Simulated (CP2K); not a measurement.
**C2H7NSi (SMILES C=NC[SiH3]): BLYP-D3(BJ)/DZVP-MOLOPT-SR-GTH (core potential)**

Aim: the vertical singlet–triplet gap of C2H7NSi at BLYP-D3(BJ)/DZVP-MOLOPT-SR-GTH (core potential), from 2 runs. 

The calculation is run with CP2K 2026.2.

1 further run of the same task is left out (set aside as unsound or not needed). Runs told in other sessions of the task aren't counted.

## (1) The system as given

C2H7NSi: 11 atoms, total charge 0, spin state singlet. SMILES: `C=NC[SiH3]`. Geometry: relaxed at PBE0-D4/def2-TZVP. This is one conformer, not always the lowest.

Bond lengths: C1–N2 1.259 Å, N2–C3 1.436 Å, C3–Si4 1.892 Å, C1–H5 1.089 Å, C1–H6 1.099 Å, C3–H7 1.095 Å, C3–H8 1.102 Å, Si4–H9 1.487 Å, Si4–H10 1.484 Å, Si4–H11 1.488 Å. Some angles: C1–N2–C3 118.6°, N2–C3–Si4 109.5°, N2–C1–H5 119.2°, N2–C1–H6 123.3°, N2–C3–H7 109.0°, N2–C3–H8 113.6°, Si4–C3–H7 106.9°, Si4–C3–H8 109.5°, C3–Si4–H9 109.5°, C3–Si4–H10 110.5°.

## (2) A single-point energy at BLYP-D3(BJ)/DZVP-MOLOPT-SR-GTH (core potential)

qs.inp

```
&GLOBAL
  PROJECT qs
  RUN_TYPE ENERGY
  PRINT_LEVEL MEDIUM
&END GLOBAL

&FORCE_EVAL
  METHOD QS
  &DFT
    BASIS_SET_FILE_NAME BASIS_MOLOPT
    POTENTIAL_FILE_NAME GTH_POTENTIALS
    &QS
      METHOD GPW
      EPS_DEFAULT 1.0E-10
    &END QS
    ! plane-wave cutoff in Ry
    &MGRID
      CUTOFF 400
      REL_CUTOFF 50
      NGRIDS 4
    &END MGRID
    &POISSON
      PERIODIC NONE
      POISSON_SOLVER MULTIPOLE
    &END POISSON
    ! self-consistent field
    &SCF
      SCF_GUESS ATOMIC
      EPS_SCF 1.0E-06
      MAX_SCF 50
      &OT
        MINIMIZER CG
        PRECONDITIONER FULL_ALL
      &END OT
      &OUTER_SCF
        EPS_SCF 1.0E-06
        MAX_SCF 8
      &END OUTER_SCF
    &END SCF
    ! exchange and correlation
    &XC
      &XC_FUNCTIONAL BLYP
      &END XC_FUNCTIONAL
      &VDW_POTENTIAL
        POTENTIAL_TYPE PAIR_POTENTIAL
        &PAIR_POTENTIAL
          TYPE DFTD3(BJ)
          PARAMETER_FILE_NAME dftd3.dat
          REFERENCE_FUNCTIONAL BLYP
          R_CUTOFF 15
        &END PAIR_POTENTIAL
      &END VDW_POTENTIAL
    &END XC
    ! extra output
    &PRINT
      &MOMENTS
        PERIODIC F
        REFERENCE COM
        MAX_MOMENT 1
      &END MOMENTS
      &MO_CUBES
        NLUMO 1
        NHOMO -1
        WRITE_CUBE F
      &END MO_CUBES
      &HIRSHFELD OFF
      &END HIRSHFELD
    &END PRINT
  &END DFT
  &SUBSYS
    &CELL
      ABC 9.9 12.2 10.3
      PERIODIC NONE
    &END CELL
    &COORD
      C     -0.639400     1.869300     0.363900
      N     -0.998600     0.713100     0.018000
      C     -0.299000    -0.417000     0.562600
      Si     0.706300    -1.257400    -0.802700
      H     -1.145900     2.733500    -0.063200
      H      0.166900     2.059000     1.086600
      H     -1.029900    -1.151400     0.917900
      H      0.365200    -0.161700     1.404500
      H      1.729600    -0.311300    -1.319900
      H     -0.179800    -1.683000    -1.914500
      H      1.389900    -2.450100    -0.232400
    &END COORD
    &TOPOLOGY
      &CENTER_COORDINATES
      &END CENTER_COORDINATES
    &END TOPOLOGY
    &KIND C
      BASIS_SET DZVP-MOLOPT-SR-GTH-q4
      POTENTIAL GTH-BLYP-q4
    &END KIND
    &KIND N
      BASIS_SET DZVP-MOLOPT-SR-GTH-q5
      POTENTIAL GTH-BLYP-q5
    &END KIND
    &KIND Si
      BASIS_SET DZVP-MOLOPT-SR-GTH-q4
      POTENTIAL GTH-BLYP-q4
    &END KIND
    &KIND H
      BASIS_SET DZVP-MOLOPT-SR-GTH-q1
      POTENTIAL GTH-BLYP-q1
    &END KIND
  &END SUBSYS
&END FORCE_EVAL
```

Launch:

```
OMP_NUM_THREADS=1 cp2k.psmp -i qs.inp > qs.out 2>&1
```

What it wrote:

```text
CP2K| version string:                                       CP2K version 2026.2
[...]
 GLOBAL| Method name                                                        CP2K
[...]
 GLOBAL| Run type                                                         ENERGY
[...]
 DFT| Spin restricted Kohn-Sham (RKS) calculation                            RKS
 DFT| Multiplicity                                                             1
[...]
 DFT| Charge                                                                   0
[...]
 FUNCTIONAL| BECKE88:
 FUNCTIONAL| LYP:
[...]
 QS| Method:                                                                 GPW
[...]
 QS| Density cutoff [a.u.]:                                                200.0
[...]
 QS| Relative density cutoff [a.u.]:                                        25.0
[...]
                             - Atoms:                                         11
[...]
                             - Spherical basis functions:                     87
[...]
 Number of electrons:                                                         24
[...]
     1 OT CG       0.15E+00    1.4     0.19687936       -26.4134071248 -2.64E+01
[...]
    25 OT CG       0.81E-01    1.3     0.00000064       -29.2725533631 -6.65E-11
  *** SCF run converged in    25 steps ***
[...]
  Overlap energy of the core charge distribution:               0.00000163267907
  Self energy of the core charge distribution:                -71.76469264226361
  Core Hamiltonian energy:                                     21.46940129206407
  Hartree energy:                                              30.65040001307324
  Exchange-correlation energy:                                 -9.61087164047804
  Dispersion energy:                                           -0.01679201821573
  Total energy:                                               -29.27255336314099
[...]
                     Mulliken Population Analysis
 #  Atom  Element  Kind  Atomic population                           Net charge
       1     C        1          3.968649                              0.031351
       2     N        2          5.144152                             -0.144152
       3     C        1          4.250791                             -0.250791
       4     Si       3          3.977183                              0.022817
       5     H        4          0.949799                              0.050201
       6     H        4          0.955341                              0.044659
       7     H        4          0.921117                              0.078883
       8     H        4          0.934546                              0.065454
       9     H        4          0.967017                              0.032983
      10     H        4          0.964896                              0.035104
      11     H        4          0.966509                              0.033491
 # Total charge                             24.000000                  0.000000
[...]
 HOMO - LUMO gap [eV] :    4.594616
 ENERGY| Total FORCE_EVAL ( QS ) energy [hartree]            -29.272553363140986
[...]
```

Wall time 54 s (1 thread of Arm Neoverse V1, shared host); peak memory 0.93 GiB.

## (3) The triplet

calc.inp

```
&FORCE_EVAL
 METHOD QUICKSTEP
 &DFT
  BASIS_SET_FILE_NAME BASIS_MOLOPT
  POTENTIAL_FILE_NAME GTH_POTENTIALS
  MULTIPLICITY 3
  LSD T
  &QS
   METHOD GPW
   EPS_DEFAULT 1.0E-10
  &END
  ! plane-wave cutoff in Ry
  &MGRID
   CUTOFF 400
   REL_CUTOFF 50
   NGRIDS 4
  &END
  &POISSON
   PERIODIC NONE
   POISSON_SOLVER MULTIPOLE
  &END
  ! SCF settings
  &SCF
   SCF_GUESS ATOMIC
   EPS_SCF 1.0E-05
   MAX_SCF 40
   &OT
    MINIMIZER DIIS
    PRECONDITIONER FULL_ALL
   &END
   &OUTER_SCF
    EPS_SCF 1.0E-05
    MAX_SCF 2
   &END
  &END
  ! exchange and correlation
  &XC
   &XC_FUNCTIONAL BLYP
   &END
   &VDW_POTENTIAL
    POTENTIAL_TYPE PAIR_POTENTIAL
    &PAIR_POTENTIAL
     TYPE DFTD3(BJ)
     PARAMETER_FILE_NAME dftd3.dat
     REFERENCE_FUNCTIONAL BLYP
     R_CUTOFF 15
    &END
   &END
  &END
  ! extra output
  &PRINT
   &MOMENTS
    PERIODIC F
    REFERENCE COM
    MAX_MOMENT 1
   &END
   &MO_CUBES
    NLUMO 2
    NHOMO -1
    WRITE_CUBE F
   &END
   &HIRSHFELD OFF
   &END
  &END
 &END
 ! structure
 &SUBSYS
  ! box in angstrom
  &CELL
   ABC 9.9 12.2 10.3
   PERIODIC NONE
  &END
  &COORD
   C     -0.639400     1.869300     0.363900
   N     -0.998600     0.713100     0.018000
   C     -0.299000    -0.417000     0.562600
   Si     0.706300    -1.257400    -0.802700
   H     -1.145900     2.733500    -0.063200
   H      0.166900     2.059000     1.086600
   H     -1.029900    -1.151400     0.917900
   H      0.365200    -0.161700     1.404500
   H      1.729600    -0.311300    -1.319900
   H     -0.179800    -1.683000    -1.914500
   H      1.389900    -2.450100    -0.232400
  &END
  &TOPOLOGY
   &CENTER_COORDINATES
   &END
  &END
  &KIND C
   BASIS_SET DZVP-MOLOPT-SR-GTH-q4
   POTENTIAL GTH-BLYP-q4
  &END
  &KIND N
   BASIS_SET DZVP-MOLOPT-SR-GTH-q5
   POTENTIAL GTH-BLYP-q5
  &END
  &KIND Si
   BASIS_SET DZVP-MOLOPT-SR-GTH-q4
   POTENTIAL GTH-BLYP-q4
  &END
  &KIND H
   BASIS_SET DZVP-MOLOPT-SR-GTH-q1
   POTENTIAL GTH-BLYP-q1
  &END
 &END
&END

&GLOBAL
 PROJECT_NAME calc
 RUN_TYPE ENERGY
 PRINT_LEVEL MEDIUM
&END
```

Launch:

```
OMP_NUM_THREADS=1 cp2k.psmp calc.inp > calc.out
```

What it wrote:

```text
CP2K| version string:                                       CP2K version 2026.2
[...]
 GLOBAL| Method name                                                        CP2K
[...]
 GLOBAL| Run type                                                         ENERGY
[...]
 DFT| Spin unrestricted (spin-polarized) Kohn-Sham calculation               UKS
 DFT| Multiplicity                                                             3
[...]
 DFT| Charge                                                                   0
[...]
 FUNCTIONAL| BECKE88:
 FUNCTIONAL| LYP:
[...]
 QS| Method:                                                                 GPW
[...]
 QS| Density cutoff [a.u.]:                                                200.0
[...]
 QS| Relative density cutoff [a.u.]:                                        25.0
[...]
                             - Atoms:                                         11
[...]
                             - Spherical basis functions:                     87
[...]
 Number of electrons:                                                         13
[...]
     1 OT DIIS     0.15E+00    2.4     0.09730472       -26.6062089522 -2.66E+01
[...]
    37 OT DIIS     0.15E+00    2.8     0.00000840       -29.1197146976 -1.76E-07
  *** SCF run converged in    37 steps ***
[...]
  Overlap energy of the core charge distribution:               0.00000163267907
  Self energy of the core charge distribution:                -71.76469264226361
  Core Hamiltonian energy:                                     21.69945977117114
  Hartree energy:                                              30.59792450761799
  Exchange-correlation energy:                                 -9.63561594862273
  Dispersion energy:                                           -0.01679201821573
  Total energy:                                               -29.11971469763387
[...]
                     Mulliken Population Analysis
 #  Atom  Element  Kind  Atomic population (alpha,beta) Net charge  Spin moment
       1     C        1         2.401894     1.697500    -0.099394     0.704394
       2     N        2         2.994708     2.013010    -0.007717     0.981698
       3     C        1         2.136148     2.095939    -0.232087     0.040209
       4     Si       3         2.020029     1.980570    -0.000599     0.039460
       5     H        4         0.506424     0.454616     0.038960     0.051808
       6     H        4         0.532497     0.423200     0.044302     0.109297
       7     H        4         0.464906     0.458582     0.076512     0.006323
       8     H        4         0.488651     0.430071     0.081278     0.058580
       9     H        4         0.484028     0.482199     0.033774     0.001829
      10     H        4         0.484177     0.482823     0.033000     0.001353
      11     H        4         0.486537     0.481490     0.031973     0.005048
 # Total charge and spin       13.000000    11.000000    -0.000000     2.000000
[...]
 HOMO - LUMO gap [eV] :    0.750288
 ENERGY| Total FORCE_EVAL ( QS ) energy [hartree]            -29.119714697633874
[...]
```

Wall time 1.8 min (1 thread of Arm Neoverse V1, shared host); peak memory 1.2 GiB.

## (4) What came out

Level: BLYP-D3(BJ)/DZVP-MOLOPT-SR-GTH (core potential).

| quantity | value |
| --- | --- |
| singlet: total energy | -29.27255 Eh |
| singlet: dipole moment | 1.47 D |
| singlet: HOMO energy | -5.71 eV |
| singlet: LUMO energy | -1.12 eV |
| singlet: HOMO–LUMO gap | 4.59 eV |
| singlet: dispersion energy | -44.09 kJ/mol |
| triplet: total energy | -29.11971 Eh |
| triplet: dipole moment | 1.02 D |
| triplet: HOMO energy (highest over α and β) | -1.68 eV |
| triplet: dispersion energy | -44.09 kJ/mol |
| triplet: ⟨S²⟩ | 2.006 |
| vertical energy of the triplet above the singlet | 4.159 eV |

What this shows: At this shape the triplet lies 4.16 eV (401 kJ/mol) above the singlet.
